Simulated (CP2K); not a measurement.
**CH6OSSi2 (SMILES O[SiH]1[SiH2]CS1) at PM6**

Aim: the energy change on altering one bond length of CH6OSSi2 at PM6, from 2 runs. 

Program for the calculation: CP2K 2026.2.

## (1) Starting point

The species is CH6OSSi2 (11 atoms), meant as a singlet with charge 0. As SMILES, `O[SiH]1[SiH2]CS1`. The shape comes from a force field and isn't a relaxed structure. This is one conformer, not always the lowest.

Bond lengths: O1–Si2 1.596 Å, Si2–Si3 2.227 Å, Si3–C4 1.963 Å, Si2–S5 2.162 Å, C4–S5 1.888 Å, O1–H6 1.033 Å, Si2–H7 1.509 Å, Si3–H8 1.427 Å, Si3–H9 1.533 Å, C4–H10 1.075 Å, C4–H11 1.022 Å. Some angles: O1–Si2–Si3 116.5°, O1–Si2–S5 107.7°, Si3–Si2–S5 78.7°, Si2–Si3–C4 81.8°, Si3–C4–S5 92.5°, Si2–S5–C4 85.3°, O1–Si2–H7 115.1°, Si3–Si2–H7 120.8°, S5–Si2–H7 110.7°, Si2–O1–H6 115.5°.

## (2) Energy and forces at PM6

calc.inp

```
&FORCE_EVAL
    METHOD QUICKSTEP
    &DFT
        &QS
            METHOD PM6
            EPS_DEFAULT 1.0E-10
            &SE
                &COULOMB
                    CUTOFF [angstrom] 50
                    RC_RANGE [angstrom] 0
                &END COULOMB
                &EXCHANGE
                    CUTOFF [angstrom] 50
                    RC_RANGE [angstrom] 0
                &END EXCHANGE
            &END SE
        &END QS
        &POISSON
            PERIODIC NONE
            POISSON_SOLVER ANALYTIC
        &END POISSON
        &SCF
            SCF_GUESS ATOMIC
            EPS_SCF 1.0E-06
            MAX_SCF 30
            &OT
                MINIMIZER DIIS
                PRECONDITIONER FULL_ALL
            &END OT
            &OUTER_SCF
                EPS_SCF 1.0E-06
                MAX_SCF 10
            &END OUTER_SCF
        &END SCF
        &PRINT
            &MOMENTS
                PERIODIC F
                REFERENCE COM
                MAX_MOMENT 1
            &END MOMENTS
            &MO_CUBES
                NLUMO 5
                NHOMO -1
                WRITE_CUBE F
            &END MO_CUBES
            &HIRSHFELD OFF
            &END HIRSHFELD
        &END PRINT
    &END DFT
    &SUBSYS
        &CELL
            ABC 20.4 19.6 20
            PERIODIC NONE
        &END CELL
        &COORD
            O      8.599800    11.200800    11.657700
            Si    10.092400    10.889900    11.185300
            Si    10.446300     8.899300    10.252200
            C     11.468800     9.989300     8.980100
            S     10.244900    11.422700     9.095100
            H      7.983300    11.615600    10.939800
            H     11.173200    11.568900    11.989800
            H      9.330500     8.207800     9.693300
            H     11.389500     7.984400    11.042200
            H     11.414500     9.529000     8.010200
            H     12.416700    10.212800     9.290200
        &END COORD
    &END SUBSYS
    &PRINT
        &FORCES ON
        &END FORCES
    &END PRINT
&END FORCE_EVAL

&GLOBAL
    PROJECT_NAME calc
    RUN_TYPE ENERGY_FORCE
    PRINT_LEVEL MEDIUM
&END GLOBAL
```

Command:

```sh
$ OMP_NUM_THREADS=1 cp2k.psmp -i calc.inp > calc.out 2>&1
```

Log:

```text
CP2K| version string:                                       CP2K version 2026.2
[...]
 GLOBAL| Method name                                                        CP2K
[...]
 GLOBAL| Run type                                                   ENERGY_FORCE
[...]
                             - Atoms:                                         11
[...]
                             - Spherical basis functions:                     41
[...]
 Number of electrons:                                                         30
[...]
     1 OT DIIS     0.15E+00    0.0     0.26305038       -25.2685617098 -2.53E+01
[...]
    12 OT DIIS     0.15E+00    0.0     0.00000057       -30.0202400432 -3.13E-10
  *** SCF run converged in    12 steps ***
  Core-core repulsion energy [eV]:                           1831.09686745258750
  Core Hamiltonian energy [eV]:                             -1302.83799715933856
  Two-electron integral energy [eV]:                        -2690.30229114991243
  Electronic energy [eV]:                                   -2647.98914273429500
  Total energy [eV]:                                         -816.89227528170738
  Atomic reference energy [eV]:                               814.23929851212040
  Heat of formation [kcal/mol]:                               -61.17910253918657
[...]
 SE_DIPOLE| Moment [Debye]          0.46989576       1.35860412      -0.30309671
 SE_DIPOLE| Derivative [a.u.]       0.00000000       0.00000000       0.00000000
 *** WARNING in qs_scf_post_se.F:140 :: Printing of MO cube files not ***
 *** implemented for Semi-Empirical method.                           ***
 ENERGY| Total FORCE_EVAL ( QS ) energy [hartree]            -30.020240043268977
 FORCES| Atomic forces [hartree/bohr]
 FORCES|   Atom     x               y               z               |f|
 FORCES|      1 -3.89903780E-02  2.62354378E-02 -1.85151964E-02   5.05109916E-02
 FORCES|      2  4.53876749E-02 -3.28790655E-02 -1.53345555E-02   5.81052715E-02
 FORCES|      3  3.40603282E-02  4.23557046E-02  2.86204552E-02   6.14267216E-02
 FORCES|      4 -6.38734430E-02 -1.55126606E-02  1.69384802E-02   6.78776213E-02
 FORCES|      5  1.60604843E-02 -7.81559810E-03 -4.49607903E-03   1.84183999E-02
 FORCES|      6 -6.24339501E-04 -9.24055875E-03  2.70945567E-02   2.86337690E-02
 FORCES|      7 -1.20495572E-02 -7.13945169E-03 -3.11315633E-03   1.43476598E-02
 FORCES|      8 -1.28202656E-02 -1.21795567E-02 -9.09876534E-03   1.98868887E-02
 FORCES|      9 -9.72983998E-03  2.39639698E-03 -1.03040449E-02   1.43730945E-02
 FORCES|     10  4.52692634E-03  1.21993942E-03 -1.54998812E-02   1.61934441E-02
 FORCES|     11  3.80524095E-02  1.25594125E-02  3.70818659E-03   4.02427056E-02
 FORCES| Sum    -3.67761377E-16  1.00613962E-16  8.18789481E-16
 FORCES| Total atomic force                                       9.03209728E-16
[...]
```

It took 1.1 s on 1 thread of Intel Xeon 6975P-C (Granite Rapids), shared host; peak memory 0.19 GiB.

## (3) The distorted shape, same level

job.inp

```
&GLOBAL
 PROJECT_NAME job
 RUN_TYPE ENERGY_FORCE
 PRINT_LEVEL MEDIUM
&END GLOBAL

&FORCE_EVAL
 METHOD QS
 &DFT
  &QS
   METHOD PM6
   EPS_DEFAULT 1.0E-10
   &SE
    &COULOMB
     CUTOFF [angstrom] 50
     RC_RANGE [angstrom] 0
    &END COULOMB
    &EXCHANGE
     CUTOFF [angstrom] 50
     RC_RANGE [angstrom] 0
    &END EXCHANGE
   &END SE
  &END QS
  &POISSON
   PERIODIC NONE
   POISSON_SOLVER ANALYTIC
  &END POISSON
  &SCF
   SCF_GUESS ATOMIC
   EPS_SCF 1.0E-06
   MAX_SCF 30
   &OT
    MINIMIZER DIIS
    PRECONDITIONER FULL_ALL
   &END OT
   &OUTER_SCF
    EPS_SCF 1.0E-06
    MAX_SCF 10
   &END OUTER_SCF
  &END SCF
  &PRINT
   &MOMENTS
    PERIODIC F
    REFERENCE COM
    MAX_MOMENT 1
   &END MOMENTS
   &MO_CUBES
    NLUMO 5
    NHOMO -1
    WRITE_CUBE F
   &END MO_CUBES
   &HIRSHFELD OFF
   &END HIRSHFELD
  &END PRINT
 &END DFT
 &SUBSYS
  &CELL
   ABC 20.4 20.3 20.8
   PERIODIC NONE
  &END CELL
  &COORD
   O      8.599800    11.234660    11.655461
   Si    10.092400    10.923760    11.183061
   Si    10.446300     8.933160    10.249961
   C     11.468800    10.023160     8.977861
   S     10.244900    11.456560     9.092861
   H      7.983300    11.649460    10.937561
   H     12.253970    12.281741    12.792039
   H      9.330500     8.241660     9.691061
   H     11.389500     8.018259    11.039961
   H     11.414500     9.562860     8.007961
   H     12.416700    10.246660     9.287961
  &END COORD
 &END SUBSYS
 &PRINT
  &FORCES ON
  &END FORCES
 &END PRINT
&END FORCE_EVAL
```

Command:

```sh
$ OMP_NUM_THREADS=1 cp2k.psmp job.inp > job.out
```

Log:

```text
CP2K| version string:                                       CP2K version 2026.2
[...]
 GLOBAL| Method name                                                        CP2K
[...]
 GLOBAL| Run type                                                   ENERGY_FORCE
[...]
 GENERATE| WARNING:: No connections detected for Hydrogen - Atom Nr:         7 !
 GENERATE|  Preliminary Number of Bonds generated:                             0
 GENERATE|  Achieved consistency in connectivity generation.
[...]
                             - Atoms:                                         11
[...]
                             - Spherical basis functions:                     41
[...]
 Number of electrons:                                                         30
[...]
     1 OT DIIS     0.15E+00    0.0     0.26131276       -25.3293222958 -2.53E+01
[...]
     7 OT DIIS     0.15E+00    0.0     0.00000081       -29.8307397050 -6.49E-10
  *** SCF run converged in     7 steps ***
  Core-core repulsion energy [eV]:                           1793.15916948000995
  Core Hamiltonian energy [eV]:                             -1296.49302670016550
  Two-electron integral energy [eV]:                        -2616.80370323349598
  Electronic energy [eV]:                                   -2604.89487831691304
  Total energy [eV]:                                         -811.73570883690354
  Atomic reference energy [eV]:                               814.23929851212040
  Heat of formation [kcal/mol]:                                57.73415403105373
[...]
 SE_DIPOLE| Moment [Debye]          0.19794622       1.84333257      -0.01186693
 SE_DIPOLE| Derivative [a.u.]       0.00000000       0.00000000       0.00000000
[...]
 ENERGY| Total FORCE_EVAL ( QS ) energy [hartree]            -29.830739705135279
 FORCES| Atomic forces [hartree/bohr]
 FORCES|   Atom     x               y               z               |f|
 FORCES|      1 -4.91676138E-02  3.01102936E-02 -1.63120499E-02   5.99180023E-02
 FORCES|      2  7.61741246E-02 -2.70456011E-02  6.75384865E-03   8.11145872E-02
 FORCES|      3  3.55574164E-02  4.23459773E-02  2.60239088E-02   6.11126459E-02
 FORCES|      4 -6.50556481E-02 -1.50047709E-02  1.87565126E-02   6.93483040E-02
 FORCES|      5  1.85111523E-02 -5.53575595E-03 -9.85787859E-03   2.16906690E-02
 FORCES|      6 -1.43720732E-03 -9.21791419E-03  2.85415861E-02   3.00276147E-02
 FORCES|      7 -3.42344592E-02 -2.07963573E-02 -2.40722629E-02   4.67328633E-02
 FORCES|      8 -1.27474920E-02 -1.17027448E-02 -8.52923821E-03   1.92925035E-02
 FORCES|      9 -1.01644621E-02  3.20950208E-03 -9.47591507E-03   1.42621934E-02
 FORCES|     10  4.32234007E-03  1.00999475E-03 -1.55232409E-02   1.61453932E-02
 FORCES|     11  3.82418492E-02  1.26273765E-02  3.69472946E-03   4.04418186E-02
 FORCES| Sum     4.16333634E-17  3.46944695E-17  7.52869989E-16
 FORCES| Total atomic force                                       7.54818033E-16
[...]
```

Wall time 1.2 s (1 thread of Intel Xeon 6975P-C (Granite Rapids), shared host); peak memory 0.19 GiB.

## (4) Results

At PM6:

| quantity | value |
| --- | --- |
| first shape: total energy | -30.02024 Eh |
| first shape: dipole moment | 1.47 D |
| first shape: heat of formation at this unrelaxed shape | -61.2 kcal/mol |
| first shape: largest force on an atom | 3.490 eV/Å |
| distorted shape: total energy | -29.83074 Eh |
| distorted shape: dipole moment | 1.85 D |
| distorted shape: heat of formation at this unrelaxed shape | 57.7 kcal/mol |
| distorted shape: largest force on an atom | 4.171 eV/Å |
| energy change with the Si2–H7 bond stretched from 1.509 to 3.018 Å | 5.157 eV |

One bond (distorted shape) is far stretched, which a spin-restricted single reference describes badly. With the Si2–H7 bond stretched from 1.509 to 3.018 Å the energy rises by 5.16 eV (119 kcal/mol). The first shape isn't relaxed at this level, so the change isn't measured from a minimum. A restricted reference can't describe the breaking bond well at this length. The largest force (first shape) is 3.49 eV/Å: the shape isn't a stationary point for this species at this level.
